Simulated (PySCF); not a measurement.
# C₂H₈BNO₂: core binding energies at several levels of theory, part 2 of 4

PySCF 2.14.0. Atoms count from 0.

## 5. X-ray photoelectron lines: PBE0, X2C

The job: settings as JSON, then the geometry in Å.

```
{"job": {"kind": "xps", "xc": "PBE0"}, "charge": 0, "multiplicity": 1}
C     -2.317496     0.137141    -0.646371
O     -1.533912     1.274541    -0.409086
C     -0.190828     1.017636    -0.296001
O      0.070461     0.227922     0.825974
B      1.328611    -0.184735     1.164275
N      2.478221     0.147061     0.427759
H     -2.279017    -0.570171     0.198611
H     -1.991245    -0.394381    -1.562230
H     -3.353313     0.474245    -0.785190
H      0.307360     1.999818    -0.206316
H      0.189311     0.498799    -1.206717
H      1.430670    -0.871260     2.154313
H      3.391048    -0.178093     0.711850
H      2.494544     0.714813    -0.408297
```

Method: delta-SCF UKS PBE0, pcX-2 on the ionised atom, pcseg-1 elsewhere, spin-free X2C.

Output:

```text
ground state, core basis on atom 0 (C), 155 functions
  cycle   1  E = -310.80960571  |g| = 7.19e-01
  cycle   2  E = -310.71905871  |g| = 1.01e+00
  cycle   3  E = -310.90906278  |g| = 8.66e-02
  cycle   4  E = -310.91013931  |g| = 4.37e-02
  cycle   5  E = -310.91051785  |g| = 1.09e-02
  cycle   6  E = -310.91054002  |g| = 3.10e-03
  cycle   7  E = -310.91054341  |g| = 8.26e-04
  cycle   8  E = -310.91054249  |g| = 1.59e-04
  E(ground) = -310.91084678 Eh
hole in C 1s of atom 0
  cycle   1  E = -299.65303034  |g| = 1.50e+00
  cycle   2  E = -298.33716355  |g| = 2.03e+00
  cycle   3  E = -300.02770870  |g| = 6.08e-01
  cycle   4  E = -300.16286295  |g| = 2.79e-01
  cycle   5  E = -300.19093031  |g| = 7.11e-02
  cycle   6  E = -300.19289519  |g| = 2.09e-02
  cycle   7  E = -300.19308115  |g| = 8.02e-03
  cycle   8  E = -300.19312286  |g| = 3.11e-03
  cycle   9  E = -300.19313352  |g| = 1.18e-03
  cycle  10  E = -300.19313529  |g| = 5.55e-04
  cycle  11  E = -300.19313541  |g| = 2.96e-04
  E(ion) = -300.19342084 Eh   <S^2> = 0.7647   hole on atom = 1.000   binding energy = 291.636 eV
ground state, core basis on atom 1 (O), 155 functions
  cycle   1  E = -310.93911700  |g| = 9.02e-02
  cycle   2  E = -310.93904188  |g| = 3.20e-02
  cycle   3  E = -310.93900225  |g| = 3.59e-02
  cycle   4  E = -310.93921445  |g| = 2.15e-03
  cycle   5  E = -310.93921506  |g| = 4.75e-04
  E(ground) = -310.93964147 Eh
hole in O 1s of atom 1
  cycle   1  E = -290.35612220  |g| = 2.23e+00
  cycle   2  E = -290.05860435  |g| = 2.10e+00
  cycle   3  E = -291.13206357  |g| = 3.45e-01
  cycle   4  E = -291.15730591  |g| = 1.69e-01
  cycle   5  E = -291.16739753  |g| = 4.10e-02
  cycle   6  E = -291.16796251  |g| = 8.51e-03
  cycle   7  E = -291.16799222  |g| = 2.83e-03
  cycle   8  E = -291.16799638  |g| = 1.05e-03
  cycle   9  E = -291.16799623  |g| = 3.15e-04
  E(ion) = -291.16823569 Eh   <S^2> = 0.7583   hole on atom = 1.000   binding energy = 538.007 eV
ground state, core basis on atom 2 (C), 155 functions
  cycle   1  E = -310.91370855  |g| = 7.64e-02
  cycle   2  E = -310.91319190  |g| = 7.45e-02
  cycle   3  E = -310.91410330  |g| = 2.08e-02
  cycle   4  E = -310.91417657  |g| = 4.99e-03
  cycle   5  E = -310.91418139  |g| = 5.48e-04
  cycle   6  E = -310.91418224  |g| = 1.80e-04
  E(ground) = -310.91443036 Eh
hole in C 1s of atom 2
  cycle   1  E = -299.59613436  |g| = 1.51e+00
  cycle   2  E = -298.80015850  |g| = 1.96e+00
  cycle   3  E = -300.09697392  |g| = 3.28e-01
  cycle   4  E = -300.13333933  |g| = 1.28e-01
  cycle   5  E = -300.13882734  |g| = 4.82e-02
  cycle   6  E = -300.13969224  |g| = 1.19e-02
  cycle   7  E = -300.13975455  |g| = 4.14e-03
  cycle   8  E = -300.13976354  |g| = 1.93e-03
  cycle   9  E = -300.13976736  |g| = 8.21e-04
  cycle  10  E = -300.13976791  |g| = 3.46e-04
  E(ion) = -300.13997020 Eh   <S^2> = 0.7660   hole on atom = 1.000   binding energy = 293.188 eV
ground state, core basis on atom 3 (O), 155 functions
  cycle   1  E = -310.93827159  |g| = 9.15e-02
  cycle   2  E = -310.93809441  |g| = 4.36e-02
  cycle   3  E = -310.93809219  |g| = 4.41e-02
  cycle   4  E = -310.93841461  |g| = 3.20e-03
  cycle   5  E = -310.93841673  |g| = 4.54e-04
  E(ground) = -310.93886851 Eh
hole in O 1s of atom 3
  cycle   1  E = -290.36151710  |g| = 2.24e+00
  cycle   2  E = -289.97763694  |g| = 2.16e+00
  cycle   3  E = -291.10986942  |g| = 4.51e-01
  cycle   4  E = -291.14499708  |g| = 3.08e-01
  cycle   5  E = -291.18146299  |g| = 3.33e-02
  cycle   6  E = -291.18180325  |g| = 8.47e-03
  cycle   7  E = -291.18183046  |g| = 3.13e-03
  cycle   8  E = -291.18183464  |g| = 1.01e-03
  cycle   9  E = -291.18183566  |g| = 3.62e-04
  E(ion) = -291.18233417 Eh   <S^2> = 0.7582   hole on atom = 1.000   binding energy = 537.603 eV
ground state, core basis on atom 4 (B), 155 functions
  cycle   1  E = -310.90679906  |g| = 6.87e-02
  cycle   2  E = -310.90608229  |g| = 8.23e-02
  cycle   3  E = -310.90725328  |g| = 1.53e-02
  cycle   4  E = -310.90729261  |g| = 4.91e-03
  cycle   5  E = -310.90729684  |g| = 5.69e-04
  cycle   6  E = -310.90729756  |g| = 9.79e-05
  E(ground) = -310.90765440 Eh
hole in B 1s of atom 4
  cycle   1  E = -303.30262905  |g| = 1.18e+00
  cycle   2  E = -301.41900391  |g| = 1.86e+00
  cycle   3  E = -303.43705969  |g| = 7.74e-01
  cycle   4  E = -303.66622417  |g| = 2.43e-01
  cycle   5  E = -303.69405432  |g| = 1.29e-01
  cycle   6  E = -303.70042928  |g| = 4.47e-02
  cycle   7  E = -303.70116042  |g| = 1.97e-02
  cycle   8  E = -303.70129594  |g| = 7.87e-03
  cycle   9  E = -303.70132733  |g| = 2.07e-03
  cycle  10  E = -303.70133180  |g| = 1.24e-03
  cycle  11  E = -303.70133531  |g| = 4.35e-04
  E(ion) = -303.70173762 Eh   <S^2> = 0.7709   hole on atom = 1.000   binding energy = 196.083 eV
ground state, core basis on atom 5 (N), 155 functions
  cycle   1  E = -310.92103751  |g| = 7.29e-02
  cycle   2  E = -310.92099743  |g| = 2.22e-02
  cycle   3  E = -310.92093693  |g| = 2.86e-02
  cycle   4  E = -310.92109315  |g| = 1.92e-03
  cycle   5  E = -310.92109420  |g| = 3.43e-04
  E(ground) = -310.92141136 Eh
hole in N 1s of atom 5
  cycle   1  E = -295.36181890  |g| = 1.87e+00
  cycle   2  E = -295.10430347  |g| = 1.81e+00
  cycle   3  E = -296.01110188  |g| = 3.16e-01
  cycle   4  E = -296.02329156  |g| = 2.45e-01
  cycle   5  E = -296.04575360  |g| = 2.43e-02
  cycle   6  E = -296.04592129  |g| = 1.25e-02
  cycle   7  E = -296.04597945  |g| = 2.40e-03
  cycle   8  E = -296.04598283  |g| = 1.02e-03
  cycle   9  E = -296.04598354  |g| = 4.03e-04
  E(ion) = -296.04636360 Eh   <S^2> = 0.7597   hole on atom = 1.000   binding energy = 404.771 eV
```

Run time: 45 s. Hardware: 1 thread of Arm Neoverse V2, shared host; peak memory 0.64 GiB.

The holes in one table. −ε is the ground-state orbital energy:

```tsv
hole	stands for	environment	ΔSCF (eV)	−ε (eV)	⟨S²⟩
C1s on C0	C0	methyl carbon bonded to O	291.64	279.4	0.765
O1s on O1	O1	ether oxygen	538.01	523.3	0.758
C1s on C2	C2	sp3 carbon bearing two oxygens	293.19	281.0	0.766
O1s on O3	O3	oxygen bonded to C, B	537.60	523.1	0.758
B1s on B4	B4	boron bonded to N, O, H	196.08	184.8	0.771
N1s on N5	N5	nitrogen bonded to B, 2 H	404.77	391.5	0.760
```

## 6. Core holes by ΔSCF: PBE, X2C

Settings changed since step 5:

```diff
@@ -1,2 +1,2 @@
-{"job": {"kind": "xps", "xc": "PBE0"}, "charge": 0, "multiplicity": 1}
+{"job": {"kind": "xps", "xc": "PBE"}, "charge": 0, "multiplicity": 1}
 C     -2.317496     0.137141    -0.646371
```

Level: delta-SCF UKS PBE, pcX-2 on the ionised atom, pcseg-1 elsewhere, spin-free X2C.

Output:

```text
ground state, core basis on atom 0 (C), 155 functions
  cycle   1  E = -310.74950056  |g| = 8.36e-01
  cycle   2  E = -310.36599483  |g| = 1.62e+00
  cycle   3  E = -310.88431482  |g| = 1.95e-01
  cycle   4  E = -310.89067748  |g| = 9.27e-02
  cycle   5  E = -310.89227306  |g| = 3.11e-02
  cycle   6  E = -310.89248215  |g| = 9.09e-03
  cycle   7  E = -310.89249684  |g| = 2.94e-03
  cycle   8  E = -310.89249799  |g| = 5.29e-04
  cycle   9  E = -310.89249857  |g| = 2.19e-04
  E(ground) = -310.89288004 Eh
hole in C 1s of atom 0
  cycle   1  E = -299.64808722  |g| = 1.51e+00
  cycle   2  E = -296.31881513  |g| = 2.66e+00
  cycle   3  E = -299.63696675  |g| = 1.12e+00
  cycle   4  E = -300.11515918  |g| = 4.33e-01
  cycle   5  E = -300.17780103  |g| = 1.84e-01
  cycle   6  E = -300.18761464  |g| = 8.30e-02
  cycle   7  E = -300.19028212  |g| = 1.90e-02
  cycle   8  E = -300.19044418  |g| = 7.75e-03
  cycle   9  E = -300.19046644  |g| = 2.89e-03
  cycle  10  E = -300.19047052  |g| = 5.08e-04
  cycle  11  E = -300.19046981  |g| = 1.34e-04
  E(ion) = -300.19082140 Eh   <S^2> = 0.7619   hole on atom = 1.000   binding energy = 291.218 eV
ground state, core basis on atom 1 (O), 155 functions
  cycle   1  E = -310.92010300  |g| = 1.12e-01
  cycle   2  E = -310.91977635  |g| = 5.14e-02
  cycle   3  E = -310.91934184  |g| = 7.25e-02
  cycle   4  E = -310.92022255  |g| = 4.13e-03
  cycle   5  E = -310.92022419  |g| = 1.30e-03
  cycle   6  E = -310.92022488  |g| = 4.52e-04
  E(ground) = -310.92076316 Eh
hole in O 1s of atom 1
  cycle   1  E = -290.34496424  |g| = 2.25e+00
  cycle   2  E = -286.78617461  |g| = 3.13e+00
  cycle   3  E = -290.40875516  |g| = 1.22e+00
  cycle   4  E = -291.09660699  |g| = 4.13e-01
  cycle   5  E = -291.13021990  |g| = 2.59e-01
  cycle   6  E = -291.15310339  |g| = 1.16e-01
  cycle   7  E = -291.15832472  |g| = 1.91e-02
  cycle   8  E = -291.15846856  |g| = 6.37e-03
  cycle   9  E = -291.15848235  |g| = 1.21e-03
  cycle  10  E = -291.15848314  |g| = 4.00e-04
  E(ion) = -291.15877401 Eh   <S^2> = 0.7567   hole on atom = 1.000   binding energy = 537.751 eV
ground state, core basis on atom 2 (C), 155 functions
  cycle   1  E = -310.89523803  |g| = 8.79e-02
  cycle   2  E = -310.89391661  |g| = 9.99e-02
  cycle   3  E = -310.89545207  |g| = 3.92e-02
  cycle   4  E = -310.89570258  |g| = 1.24e-02
  cycle   5  E = -310.89573385  |g| = 1.57e-03
  cycle   6  E = -310.89573302  |g| = 5.43e-04
  cycle   7  E = -310.89573236  |g| = 6.78e-05
  E(ground) = -310.89603606 Eh
hole in C 1s of atom 2
  cycle   1  E = -299.59404573  |g| = 1.52e+00
  cycle   2  E = -296.19743049  |g| = 3.01e+00
  cycle   3  E = -299.90293769  |g| = 7.14e-01
  cycle   4  E = -300.00352716  |g| = 5.91e-01
  cycle   5  E = -300.12873151  |g| = 1.62e-01
  cycle   6  E = -300.13844022  |g| = 6.90e-02
  cycle   7  E = -300.14032105  |g| = 2.57e-02
  cycle   8  E = -300.14056500  |g| = 4.79e-03
  cycle   9  E = -300.14057606  |g| = 1.31e-03
  cycle  10  E = -300.14057692  |g| = 8.50e-04
  cycle  11  E = -300.14057706  |g| = 2.39e-04
  E(ion) = -300.14081932 Eh   <S^2> = 0.7628   hole on atom = 1.000   binding energy = 292.664 eV
ground state, core basis on atom 3 (O), 155 functions
  cycle   1  E = -310.91909104  |g| = 1.15e-01
  cycle   2  E = -310.91825263  |g| = 7.82e-02
  cycle   3  E = -310.91795395  |g| = 8.86e-02
  cycle   4  E = -310.91929826  |g| = 9.45e-03
  cycle   5  E = -310.91931607  |g| = 1.20e-03
  cycle   6  E = -310.91931696  |g| = 4.27e-04
  E(ground) = -310.91988012 Eh
hole in O 1s of atom 3
  cycle   1  E = -290.35054612  |g| = 2.26e+00
  cycle   2  E = -288.98687473  |g| = 2.75e+00
  cycle   3  E = -290.88849549  |g| = 8.40e-01
  cycle   4  E = -291.02621312  |g| = 6.15e-01
  cycle   5  E = -291.17073033  |g| = 8.98e-02
  cycle   6  E = -291.17324568  |g| = 3.38e-02
  cycle   7  E = -291.17374242  |g| = 6.70e-03
  cycle   8  E = -291.17375714  |g| = 2.93e-03
  cycle   9  E = -291.17376169  |g| = 7.23e-04
  cycle  10  E = -291.17376087  |g| = 2.07e-04
  E(ion) = -291.17438089 Eh   <S^2> = 0.7567   hole on atom = 1.000   binding energy = 537.302 eV
ground state, core basis on atom 4 (B), 155 functions
  cycle   1  E = -310.88887865  |g| = 7.73e-02
  cycle   2  E = -310.88692832  |g| = 1.16e-01
  cycle   3  E = -310.88923341  |g| = 3.01e-02
  cycle   4  E = -310.88937309  |g| = 1.26e-02
  cycle   5  E = -310.88940789  |g| = 1.55e-03
  cycle   6  E = -310.88940874  |g| = 2.91e-04
  E(ground) = -310.88985438 Eh
hole in B 1s of atom 4
  cycle   1  E = -303.29872223  |g| = 1.18e+00
  cycle   2  E = -300.78041457  |g| = 2.24e+00
  cycle   3  E = -303.37429746  |g| = 8.74e-01
  cycle   4  E = -303.65079393  |g| = 3.30e-01
  cycle   5  E = -303.67838617  |g| = 2.36e-01
  cycle   6  E = -303.69599138  |g| = 1.41e-01
  cycle   7  E = -303.70389876  |g| = 4.34e-02
  cycle   8  E = -303.70464829  |g| = 8.53e-03
  cycle   9  E = -303.70467396  |g| = 3.60e-03
  cycle  10  E = -303.70467965  |g| = 9.14e-04
  cycle  11  E = -303.70467995  |g| = 2.43e-04
  E(ion) = -303.70518756 Eh   <S^2> = 0.7690   hole on atom = 1.000   binding energy = 195.505 eV
ground state, core basis on atom 5 (N), 155 functions
  cycle   1  E = -310.90312120  |g| = 9.18e-02
  cycle   2  E = -310.90285020  |g| = 4.33e-02
  cycle   3  E = -310.90238462  |g| = 6.55e-02
  cycle   4  E = -310.90322119  |g| = 7.02e-03
  cycle   5  E = -310.90323458  |g| = 1.13e-03
  cycle   6  E = -310.90323544  |g| = 3.55e-04
  E(ground) = -310.90361759 Eh
hole in N 1s of atom 5
  cycle   1  E = -295.35524113  |g| = 1.88e+00
  cycle   2  E = -288.59885701  |g| = 3.57e+00
  cycle   3  E = -295.36476592  |g| = 1.23e+00
  cycle   4  E = -295.93403236  |g| = 5.30e-01
  cycle   5  E = -296.02975786  |g| = 1.62e-01
  cycle   6  E = -296.03763081  |g| = 9.05e-02
  cycle   7  E = -296.04056635  |g| = 3.41e-02
  cycle   8  E = -296.04099729  |g| = 8.20e-03
  cycle   9  E = -296.04102476  |g| = 1.23e-03
  cycle  10  E = -296.04102578  |g| = 4.87e-04
  E(ion) = -296.04149792 Eh   <S^2> = 0.7579   hole on atom = 1.000   binding energy = 404.419 eV
```

Wall time 25 s (1 thread of Arm Neoverse V2, shared host); peak memory 0.56 GiB.

The holes in one table. −ε is the ground-state orbital energy:

```tsv
hole	stands for	environment	ΔSCF (eV)	−ε (eV)	⟨S²⟩
C1s on C0	C0	methyl carbon bonded to O	291.22	270.1	0.762
O1s on O1	O1	ether oxygen	537.75	510.9	0.757
C1s on C2	C2	sp3 carbon bearing two oxygens	292.66	271.7	0.763
O1s on O3	O3	oxygen bonded to C, B	537.30	510.7	0.757
B1s on B4	B4	boron bonded to N, O, H	195.50	177.2	0.769
N1s on N5	N5	nitrogen bonded to B, 2 H	404.42	380.7	0.758
```

[end of part 2 of 4]
